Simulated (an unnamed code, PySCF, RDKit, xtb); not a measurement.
# C2HBeLi: from the formula to a structure, part 2 of 3

Task: start from the formula C2HBeLi, draw up candidate structures, narrow them down in stages, and characterise the one that lies lowest at 298.15 K.

xtb, the unnamed code and PySCF; isolated molecules. The steps go on from the part before.

### Step 5. Relaxing the best candidates

3 candidates are relaxed at r2SCAN-D4/def2-SVP (chosen among the lowest in one piece); 1 did not finish. The first, c709a:

The input, geometry.xyz:

```xyz
5

C     -2.549964     1.219679     0.632912
C     -3.550575     0.921152     1.275431
Be    -1.199430     1.624231    -0.237607
Li    -5.060742     0.467892     2.244799
H     -0.151354     1.935374    -0.918067
```

The input, run.py:

```python
from pyscf import gto, dft
from pyscf.geomopt.geometric_solver import kernel as optimise

mol = gto.M(
    atom='geometry.xyz',
    verbose=3,
    max_memory=1860,
    basis='def2-svp',
    charge=0,
)

mf = dft.RKS(mol)
mf.xc = 'r2scan'
mf = mf.density_fit(auxbasis='def2-universal-jkfit')
mf.grids.level = 4
mf.conv_tol = 1e-10
mf.disp = 'd4'
mf.max_cycle = 100
converged, mol_eq = optimise(mf, maxsteps=100, convergence_set='GAU_TIGHT')
print('converged:', converged)
print(mol_eq.tostring())

mf.reset(mol_eq)
mol = mol_eq
mf.kernel()
if not mf.converged:
    mf = mf.newton().run(mf.mo_coeff, mf.mo_occ)
etot = mf.e_tot
print('E(%s) = %.9f' % ('R2SCAN', etot))
```

Command:

```
$ OMP_NUM_THREADS=1 python run.py
```

Output:

```text
#|     Arguments passed to driver run_optimizer():      |#
convergence_set           GAU_TIGHT
maxiter                   100
----------------------------------------------------------
Custom engine selected.
Bonds will be generated from interatomic distances less than 1.20 times sum of covalent radii
15 internal coordinates being used (instead of 15 Cartesians)
Internal coordinate system (atoms numbered from 1):
Distance 1-2
Distance 1-3
Distance 2-4
Distance 3-5
LinearAngleX 2-1-3
LinearAngleY 2-1-3
LinearAngleX 1-2-4
LinearAngleY 1-2-4
LinearAngleX 1-3-5
LinearAngleY 1-3-5
Translation-X 1-5
Translation-Y 1-5
Translation-Z 1-5
Rotation-A 1-5
Rotation-B 1-5
Rotation-C 1-5
> ===== Optimization Info: ====
> Job type: Energy minimization
> Maximum number of optimization cycles: 100
> Initial / maximum trust radius (Angstrom): 0.100 / 0.300
> Convergence Criteria:
> Will converge when all 5 criteria are reached:
>  |Delta-E| < 1.00e-06
>  RMS-Grad  < 1.00e-05
>  Max-Grad  < 1.50e-05
>  RMS-Disp  < 4.00e-05
>  Max-Disp  < 6.00e-05
> === End Optimization Info ===

Geometry optimization cycle 1
Cartesian coordinates (Angstrom)
 Atom        New coordinates             dX        dY        dZ
   C  -2.549964   1.219679   0.632912    0.000000  0.000000  0.000000
   C  -3.550575   0.921152   1.275431    0.000000 -0.000000  0.000000
  Be  -1.199430   1.624231  -0.237607    0.000000  0.000000  0.000000
  Li  -5.060742   0.467892   2.244799    0.000000  0.000000  0.000000
   H  -0.151354   1.935374  -0.918067    0.000000  0.000000  0.000000

WARN: Mole.unit (angstrom) is changed to Bohr

converged SCF energy = -98.8691296318836
--------------- DFRKS_Scanner gradients ---------------
         x                y                z
0 C    -0.0475778311    -0.0142912508     0.0305530645
1 C     0.0268315899     0.0080191197    -0.0172750296
2 Be     0.0245613418     0.0074342367    -0.0157552507
3 Li     0.0097879150     0.0029248941    -0.0062744201
4 H    -0.0136295863    -0.0041011214     0.0087619123
----------------------------------------------
cycle 1: E = -98.8691296319  dE = -98.8691  norm(grad) = 0.0762488
Step    0 : Gradient = 3.410e-02/5.832e-02 (rms/max) Energy = -98.8691296319
Hessian Eigenvalues: 5.00000e-02 5.00000e-02 5.00000e-02 ... 2.50000e-01 2.50000e-01 9.27569e-01

Geometry optimization cycle 2
Cartesian coordinates (Angstrom)
 Atom        New coordinates             dX        dY        dZ
   C  -2.529137   1.225856   0.619219    0.020827  0.006177 -0.013693
   C  -3.550502   0.921279   1.275490    0.000073  0.000127  0.000059
  Be  -1.207231   1.621423  -0.233158   -0.007801 -0.002808  0.004449
  Li  -5.102538   0.455875   2.272106   -0.041796 -0.012017  0.027307
   H  -0.121251   1.944642  -0.936734    0.030103  0.009268 -0.018667
converged SCF energy = -98.8720302573786
--------------- DFRKS_Scanner gradients ---------------
         x                y                z
0 C     0.0016567889     0.0004354215    -0.0010647954
1 C    -0.0036752987    -0.0010753718     0.0023246148
2 Be     0.0012906672     0.0004556607    -0.0007550143
3 Li     0.0019081956     0.0005582683    -0.0012255681
4 H    -0.0011726834    -0.0003807863     0.0007067072
----------------------------------------------
cycle 2: E = -98.8720302574  dE = -0.00290063  norm(grad) = 0.00583562
Step    1 : Displace = 3.074e-02/5.167e-02 (rms/max) Trust = 1.000e-01 (=) Grad = 2.610e-03/4.480e-03 (rms/max) E (change) = -98.8720302574 (-2.901e-03) Quality = 1.021
Hessian Eigenvalues: 4.99998e-02 5.00000e-02 5.00000e-02 ... 2.50000e-01 2.50000e-01 9.80965e-01

Geometry optimization cycle 3
Cartesian coordinates (Angstrom)
 Atom        New coordinates             dX        dY        dZ
   C  -2.528437   1.226068   0.618471    0.000700  0.000213 -0.000748
   C  -3.548800   0.921942   1.274518    0.001702  0.000663 -0.000972
  Be  -1.207108   1.621106  -0.233722    0.000122 -0.000318 -0.000564
  Li  -5.109639   0.454337   2.277298   -0.007101 -0.001538  0.005192
   H  -0.117086   1.946006  -0.938868    0.004165  0.001364 -0.002134
converged SCF energy = -98.8720671729642
--------------- DFRKS_Scanner gradients ---------------
         x                y                z
0 C     0.0004239686     0.0000850274    -0.0002588758
1 C    -0.0007553823    -0.0002066657     0.0004532292
2 Be     0.0000055611     0.0000454204     0.0000395853
3 Li     0.0003961611     0.0001060205    -0.0002575861
4 H    -0.0000747932    -0.0000402385     0.0000160788
----------------------------------------------
cycle 3: E = -98.872067173  dE = -3.69156e-05  norm(grad) = 0.00114821
Step    2 : Displace = 4.665e-03/8.768e-03 (rms/max) Trust = 1.414e-01 (+) Grad = 5.135e-04/9.048e-04 (rms/max) E (change) = -98.8720671730 (-3.692e-05) Quality = 1.135
Hessian Eigenvalues: 4.99645e-02 5.00000e-02 5.00000e-02 ... 2.50000e-01 2.50006e-01 9.65758e-01

Geometry optimization cycle 4
Cartesian coordinates (Angstrom)
 Atom        New coordinates             dX        dY        dZ
   C  -2.528289   1.226166   0.618126    0.000148  0.000098 -0.000345
   C  -3.548297   0.922280   1.274360    0.000503  0.000338 -0.000158
  Be  -1.206798   1.620935  -0.234286    0.000310 -0.000170 -0.000565
  Li  -5.111247   0.454456   2.279045   -0.001608  0.000119  0.001747
   H  -0.116154   1.946300  -0.939052    0.000932  0.000294 -0.000184
converged SCF energy = -98.872068372154
--------------- DFRKS_Scanner gradients ---------------
         x                y                z
0 C     0.0000084848    -0.0000262865     0.0000162426
1 C    -0.0000419295     0.0000031469    -0.0000015364
2 Be    -0.0000226579     0.0000176593     0.0000325737
3 Li     0.0000195703    -0.0000062003    -0.0000166398
4 H     0.0000283924     0.0000000862    -0.0000360011
----------------------------------------------
cycle 4: E = -98.8720683722  dE = -1.19919e-06  norm(grad) = 8.65099e-05
Step    3 : Displace = 1.186e-03/2.249e-03 (rms/max) Trust = 2.000e-01 (+) Grad = 3.869e-05/4.585e-05 (rms/max) E (change) = -98.8720683722 (-1.199e-06) Quality = 0.820
Hessian Eigenvalues: 4.90174e-02 5.00000e-02 5.00000e-02 ... 2.50000e-01 2.50013e-01 9.67422e-01

Geometry optimization cycle 5
Cartesian coordinates (Angstrom)
 Atom        New coordinates             dX        dY        dZ
   C  -2.528247   1.226252   0.617954    0.000042  0.000086 -0.000172
   C  -3.548138   0.922498   1.274414    0.000159  0.000218  0.000054
  Be  -1.206762   1.620805  -0.234498    0.000036 -0.000130 -0.000211
  Li  -5.111130   0.454977   2.279537    0.000117  0.000521  0.000492
   H  -0.116047   1.946269  -0.938903    0.000107 -0.000031  0.000149
converged SCF energy = -98.8720683774812
--------------- DFRKS_Scanner gradients ---------------
         x                y                z
0 C     0.0000073227    -0.0000200959     0.0000185606
1 C    -0.0000026379     0.0000127583    -0.0000237953
2 Be    -0.0000109630     0.0000118435     0.0000136296
3 Li    -0.0000061219    -0.0000135602    -0.0000004024
4 H     0.0000040875    -0.0000026429    -0.0000131605
----------------------------------------------
cycle 5: E = -98.8720683775  dE = -5.32721e-09  norm(grad) = 4.90158e-05
Step    4 : Displace = 2.275e-04/3.020e-04 (rms/max) Trust = 2.828e-01 (+) Grad = 2.192e-05/2.832e-05 (rms/max) E (change) = -98.8720683775 (-5.327e-09) Quality = 0.175
Hessian Eigenvalues: 2.22150e-02 4.99998e-02 5.00000e-02 ... 2.50000e-01 2.51822e-01 9.74859e-01

Geometry optimization cycle 6
Cartesian coordinates (Angstrom)
 Atom        New coordinates             dX        dY        dZ
   C  -2.528280   1.226263   0.617843   -0.000033  0.000011 -0.000111
   C  -3.548106   0.922542   1.274425    0.000033  0.000044  0.000011
  Be  -1.206763   1.620751  -0.234587   -0.000001 -0.000054 -0.000089
  Li  -5.111033   0.455190   2.279726    0.000097  0.000213  0.000189
   H  -0.115982   1.946281  -0.938801    0.000065  0.000013  0.000101
converged SCF energy = -98.8720683828245
--------------- DFRKS_Scanner gradients ---------------
         x                y                z
0 C     0.0000100076    -0.0000160237     0.0000157695
1 C    -0.0000049946     0.0000106077    -0.0000200151
2 Be    -0.0000047664     0.0000096467     0.0000055934
3 Li    -0.0000062193    -0.0000132947    -0.0000004392
4 H    -0.0000023354    -0.0000026470    -0.0000059994
----------------------------------------------
cycle 6: E = -98.8720683828  dE = -5.3433e-09  norm(grad) = 3.9431e-05
Step    5 : Displace = 1.236e-04/1.624e-04 (rms/max) Trust = 1.138e-04 (-) Grad = 1.763e-05/2.461e-05 (rms/max) E (change) = -98.8720683828 (-5.343e-09) Quality = 0.376
Hessian Eigenvalues: 1.84816e-02 4.99960e-02 5.00000e-02 ... 2.50013e-01 2.59036e-01 9.71103e-01

Geometry optimization cycle 7
Cartesian coordinates (Angstrom)
 Atom        New coordinates             dX        dY        dZ
   C  -2.528327   1.226264   0.617730   -0.000047  0.000001 -0.000113
   C  -3.548086   0.922560   1.274427    0.000020  0.000018  0.000002
  Be  -1.206768   1.620712  -0.234655   -0.000006 -0.000039 -0.000069
  Li  -5.110943   0.455372   2.279892    0.000090  0.000182  0.000166
   H  -0.115912   1.946299  -0.938709    0.000070  0.000017  0.000092
converged SCF energy = -98.8720683874566
--------------- DFRKS_Scanner gradients ---------------
         x                y                z
0 C     0.0000131275    -0.0000123187     0.0000115536
1 C    -0.0000096518     0.0000076994    -0.0000145280
2 Be    -0.0000027815     0.0000072545     0.0000020213
3 Li    -0.0000043756    -0.0000123923    -0.0000017053
4 H    -0.0000046133    -0.0000019553    -0.0000023462
----------------------------------------------
cycle 7: E = -98.8720683875  dE = -4.63208e-09  norm(grad) = 3.30417e-05
Step    6 : Displace = 1.171e-04/1.496e-04 (rms/max) Trust = 1.138e-04 (=) Grad = 1.478e-05/2.139e-05 (rms/max) E (change) = -98.8720683875 (-4.632e-09) Quality = 0.392
Hessian Eigenvalues: 1.69796e-02 4.99891e-02 5.00000e-02 ... 2.50067e-01 2.65002e-01 9.82907e-01

Geometry optimization cycle 8
Cartesian coordinates (Angstrom)
 Atom        New coordinates             dX        dY        dZ
   C  -2.528377   1.226266   0.617614   -0.000050  0.000002 -0.000115
   C  -3.548063   0.922579   1.274431    0.000023  0.000019  0.000004
  Be  -1.206771   1.620679  -0.234720   -0.000002 -0.000033 -0.000065
  Li  -5.110852   0.455570   2.280070    0.000091  0.000198  0.000178
   H  -0.115833   1.946311  -0.938627    0.000079  0.000012  0.000082
converged SCF energy = -98.8720683914777
--------------- DFRKS_Scanner gradients ---------------
         x                y                z
0 C     0.0000073129    -0.0000114434     0.0000124115
1 C    -0.0000066658     0.0000069100    -0.0000137653
2 Be    -0.0000017282     0.0000050874    -0.0000001173
3 Li    -0.0000038199    -0.0000117865    -0.0000021175
4 H    -0.0000033964    -0.0000004857    -0.0000013086
----------------------------------------------
cycle 8: E = -98.8720683915  dE = -4.02105e-09  norm(grad) = 2.86444e-05
Step    7 : Displace = 1.181e-04/1.544e-04 (rms/max) Trust = 1.138e-04 (=) Grad = 1.281e-05/1.840e-05 (rms/max) E (change) = -98.8720683915 (-4.021e-09) Quality = 0.364
Hessian Eigenvalues: 1.52438e-02 4.99787e-02 5.00000e-02 ... 2.50311e-01 2.62804e-01 9.87180e-01

Geometry optimization cycle 9
Cartesian coordinates (Angstrom)
 Atom        New coordinates             dX        dY        dZ
   C  -2.528421   1.226277   0.617495   -0.000043  0.000010 -0.000119
   C  -3.548030   0.922609   1.274443    0.000033  0.000030  0.000011
  Be  -1.206769   1.620650  -0.234783    0.000002 -0.000029 -0.000063
  Li  -5.110749   0.455807   2.280267    0.000103  0.000237  0.000198
   H  -0.115752   1.946311  -0.938551    0.000081  0.000000  0.000076
converged SCF energy = -98.8720683938321
--------------- DFRKS_Scanner gradients ---------------
         x                y                z
0 C     0.0000079630    -0.0000087750     0.0000084781
1 C    -0.0000082083     0.0000046252    -0.0000098299
2 Be    -0.0000021711     0.0000029222    -0.0000006243
3 Li    -0.0000026558    -0.0000109377    -0.0000029359
4 H    -0.0000032136     0.0000004485     0.0000001301
----------------------------------------------
cycle 9: E = -98.8720683938  dE = -2.35448e-09  norm(grad) = 2.36046e-05
Step    8 : Displace = 1.204e-04/1.587e-04 (rms/max) Trust = 1.138e-04 (=) Grad = 1.056e-05/1.457e-05 (rms/max) E (change) = -98.8720683938 (-2.354e-09) Quality = 0.215
Hessian Eigenvalues: 1.25814e-02 4.99793e-02 5.00000e-02 ... 2.50524e-01 2.64556e-01 9.90015e-01

Geometry optimization cycle 10
Cartesian coordinates (Angstrom)
 Atom        New coordinates             dX        dY        dZ
   C  -2.528440   1.226286   0.617436   -0.000019  0.000009 -0.000059
   C  -3.548007   0.922631   1.274453    0.000022  0.000021  0.000011
  Be  -1.206763   1.620637  -0.234815    0.000005 -0.000013 -0.000032
  Li  -5.110694   0.455949   2.280379    0.000055  0.000141  0.000111
   H  -0.115707   1.946305  -0.938520    0.000044 -0.000006  0.000031
converged SCF energy = -98.8720683942989
--------------- DFRKS_Scanner gradients ---------------
         x                y                z
0 C     0.0000049225    -0.0000085186     0.0000084306
1 C    -0.0000060255     0.0000042935    -0.0000096574
2 Be    -0.0000021781     0.0000021334    -0.0000007245
3 Li    -0.0000025050    -0.0000106153    -0.0000030838
4 H    -0.0000024962     0.0000009913     0.0000003209
----------------------------------------------
cycle 10: E = -98.8720683943  dE = -4.66798e-10  norm(grad) = 2.14822e-05
Step    9 : Displace = 6.004e-05/7.901e-05 (rms/max) Trust = 5.689e-05 (-) Grad = 9.607e-06/1.296e-05 (rms/max) E (change) = -98.8720683943 (-4.668e-10) Quality = 0.082
Hessian Eigenvalues: 1.00290e-02 4.99767e-02 5.00000e-02 ... 2.51246e-01 2.61418e-01 9.98946e-01

Geometry optimization cycle 11
Cartesian coordinates (Angstrom)
 Atom        New coordinates             dX        dY        dZ
   C  -2.528447   1.226292   0.617407   -0.000007  0.000006 -0.000029
   C  -3.547994   0.922643   1.274461    0.000013  0.000013  0.000008
  Be  -1.206759   1.620631  -0.234831    0.000004 -0.000006 -0.000016
  Li  -5.110665   0.456029   2.280439    0.000029  0.000080  0.000060
   H  -0.115685   1.946300  -0.938508    0.000023 -0.000005  0.000013
converged SCF energy = -98.87206839425
--------------- DFRKS_Scanner gradients ---------------
         x                y                z
0 C     0.0000065545    -0.0000074650     0.0000062934
1 C    -0.0000078667     0.0000031840    -0.0000076711
2 Be    -0.0000021857     0.0000018222    -0.0000006586
3 Li    -0.0000020481    -0.0000102968    -0.0000033897
4 H    -0.0000027300     0.0000010390     0.0000007442
----------------------------------------------
cycle 11: E = -98.8720683943  dE = 4.88996e-11  norm(grad) = 2.02111e-05
Step   10 : Displace = 2.967e-05/3.870e-05 (rms/max) Trust = 2.844e-05 (-) Grad = 9.039e-06/1.176e-05 (rms/max) E (change) = -98.8720683943 (+4.890e-11) Quality = -0.016
Hessian Eigenvalues: 1.00290e-02 4.99767e-02 5.00000e-02 ... 2.51246e-01 2.61418e-01 9.98946e-01
Converged! =D

converged: True
C          -2.52844701        1.22629158        0.61740738
C          -3.54799395        0.92264337        1.27446093
Be         -1.20675906        1.62063140       -0.23483075
Li         -5.11066462        0.45602875        2.28043851
H          -0.11568477        1.94630001       -0.93850770
converged SCF energy = -98.8720683942503
E(R2SCAN) = -98.872068394
```

Energy change by step (eV): 0.0000, -0.0789, -0.0799, -0.0800, -0.0800, -0.0800, -0.0800, -0.0800, -0.0800, -0.0800, -0.0800.

After the run. Bond lengths: C1–C2 1.250 Å, C1–Be3 1.621 Å, C2–Li4 1.916 Å, Be3–H5 1.339 Å. Angles: C1–C2–Li4 180.0°, C2–C1–Be3 180.0°, C1–Be3–H5 180.0°.

### Step 6. After refinement

| label | spin | r2SCAN-D4/def2-SVP (kcal/mol) | r2SCAN-D4/def2-SVP, relaxed (kcal/mol) |
| --- | --- | --- | --- |
| c709a | singlet | 0.0 | 0.0 |
| c658a | singlet | 25.4 | 24.0 |

c709a: Bond lengths: C1–C2 1.250 Å, C1–Be3 1.621 Å, C2–Li4 1.916 Å, Be3–H5 1.339 Å. Angles: C1–C2–Li4 180.0°, C2–C1–Be3 180.0°, C1–Be3–H5 180.0°.

c658a: Bond lengths: C1–C2 1.229 Å, C1–Be3 1.677 Å, Be3–Li4 2.424 Å, C2–H5 1.077 Å. Angles: C2–C1–Be3 180.0°, C1–Be3–Li4 180.0°, C1–C2–H5 180.0°.

### Step 7. Harmonic analysis of the finalists

The lowest few in one piece go on as finalists. Harmonic vibrations at r2SCAN-D4/def2-SVP test each finalist and give the zero-point energy and the thermal terms. The first, c709a:

The input, input.yaml:

```yaml
crystal:
  periodic: [false, false, false]
  atoms:
    - {symbol: C, position_ang: [0.000000, 0.000000, -0.032858]}
    - {symbol: C, position_ang: [0.000000, 0.000000, -1.283217]}
    - {symbol: Be, position_ang: [0.000000, 0.000000, 1.588460]}
    - {symbol: Li, position_ang: [0.000000, 0.000000, -3.199375]}
    - {symbol: H, position_ang: [0.000000, 0.000000, 2.926990]}
basis:
  gaussian: {orbitals: def2-SVP}
scf: {lower_state_search: off}
hamiltonian: {xc: {name: r2SCAN}, dispersion: d4}
total_charge: 0
phonons: {}
```

Command:

```
$ dft run input.yaml --threads 1 --pin off --max-ram 2610MiB --events-out events.jsonl --progress --plain --runs-dir runs
```

Output, cut to the lines that bear on the results:

```text
Warning: RAYON_NUM_THREADS=1 ignored (pool sized by the plan → 1); use --threads N
[... 2 set-up lines as earlier in the session ...]
[...]
644 factors; their error is unknown
[...]
mean field -2690.42736631 eV, -98.8713820746 hartree, gradient 2.2e-6 eV, S^2 0.000000; 0 other end points of the search recorded, 0 dependent functions left out
[...]
reference -2690.42738362 eV, -98.8713827107 hartree; 10, 10 occupied and 41, 41 virtual orbitals, 644 factors
[...]
Atom 3 at     0.000000     0.000000    -3.199375 Å, force     0.000000    -0.000000     0.002629 eV/Å
Atom 4 at     0.000000     0.000000     2.926990 Å, force    -0.000000    -0.000000    -0.001450 eV/Å
Dipole moment:     0.000000     0.000000    -1.711820 e Å
Vibrations: 108.43 108.43 270.86 270.86 602.41 614.00 614.00 913.14 2076.22 2171.69 cm⁻¹, zero-point energy 0.480441 eV
Checks for a lower state left out: stability, starts, cluster_reference, orbital_swaps, neighbouring_geometries, increment
```

Wall time 32 s (1 thread of Arm Neoverse V2, shared host).

### Step 8. Thermal terms of the finalists

At 298.15 K and 1 atm, ideal gas, rigid rotor and harmonic oscillator:

| label | SMILES | spin | point group | lowest mode (cm⁻¹) | zero-point (kcal/mol) | G − E (kcal/mol) |
| --- | --- | --- | --- | --- | --- | --- |
| c709a | [Li][C]#[C][BeH] | singlet | C∞v | 108 | 11.1 | -4.3 |
| c658a | [Li][Be][C]#C | singlet | C∞v | 114 | 12.9 | -2.6 |

### Step 9. The final energy

Each finalist gets a single point at CCSD(T)/def2-TZVPP.

c709a, CCSD(T)/def2-TZVPP:

Edit input.yaml of step 7 so:

```diff
@@ -9,6 +9,9 @@
 basis:
-  gaussian: {orbitals: def2-SVP}
-scf: {lower_state_search: off}
-hamiltonian: {xc: {name: r2SCAN}, dispersion: d4}
-total_charge: 0
-phonons: {}
+  gaussian:
+    orbitals: def2-TZVPP
+magnetization:
+  spin_polarized: false
+  initial_magnetization: 0
+correlation:
+  method: ccsd_t
+  frozen_orbitals: {H: 0, Be: 0, Li: 0, C: 1}
```

Command:

```
$ dft run input.yaml --threads 1 --pin off --max-ram 2610MiB --events-out events.jsonl --progress --plain --runs-dir runs
```

Output, cut to the lines that bear on the results:

```text
Warning: RAYON_NUM_THREADS=1 ignored (pool sized by the plan → 1); use --threads N
Functional definition: HF
  name "HF"
[...]
764 factors; integrals over basis functions are off by at most 1.2e-3 eV
[...]
mean field -2677.20588828 eV, -98.3855017191 hartree, gradient 2.7e-6 eV, S^2 0.000000; 0 other end points of the search recorded, 0 dependent functions left out
2 core orbitals not correlated: weight in the atoms' cores, before any rotation towards them, 1.000 or more for the frozen orbitals, at most 0.000 for the correlated occupied ones
reference -2677.20588828 eV, -98.3855017191 hartree; 8, 8 occupied and 104, 104 virtual orbitals, 764 factors
second order -11.05829358 eV of doubles, -0.00000000 eV of singles
cycle   1  -11.16538625 eV  change   -1.1e-1 eV  update   9.2e-2
[...]
cycle  10  -11.60741577 eV  change    1.7e-5 eV  update   1.1e-5
perturbative correction -0.56132356 eV, -0.0206282602 hartree
Total energy: -2689.37462761 eV, -98.8326946411 hartree
```

It took 4.2 s on 1 thread of Arm Neoverse V2, shared host; peak memory 0.39 GiB.

[end of part 2 of 3]
